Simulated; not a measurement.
# SiGe: a trial structure relaxed, part 2 of 2

Where does SiGe go from the start given, FeO type (R-3m, No. 166)?

DFT r2SCAN, scalar-relativistic, plane waves, PAW. The steps go on from the part before.

## 5. Results

What follows sums up all 2 parts. Changes of volume or cell count from the first structure of part 1.

Formation energies count from the elements, computed with the same settings in runs not shown here.

| quantity | value |
| --- | --- |
| cell (conventional) | a = 5.202 Å, b = 5.202 Å, c = 5.202 Å, α = 90.00°, β = 90.00°, γ = 90.00° |
| space group | Fm-3m (No. 225) |
| volume | 17.60 Å³/atom |
| gap on the mesh | none (metal) |
| formation energy from the elements | +0.453 eV/atom |

What this shows: The structure ended in another space group than at the start: R-3m to Fm-3m. The formation energy of +0.45 eV/atom is positive, so the elements lie lower than this structure; another structure of the compound can lie lower.

Wall times with 2 atoms in the input: r2SCAN single point, 3.6 s; r2SCAN cell relaxation (2 runs), 20 to 30 s each. They ran on one thread (processor not recorded). This isn't a like-for-like benchmark. The program was a development build.
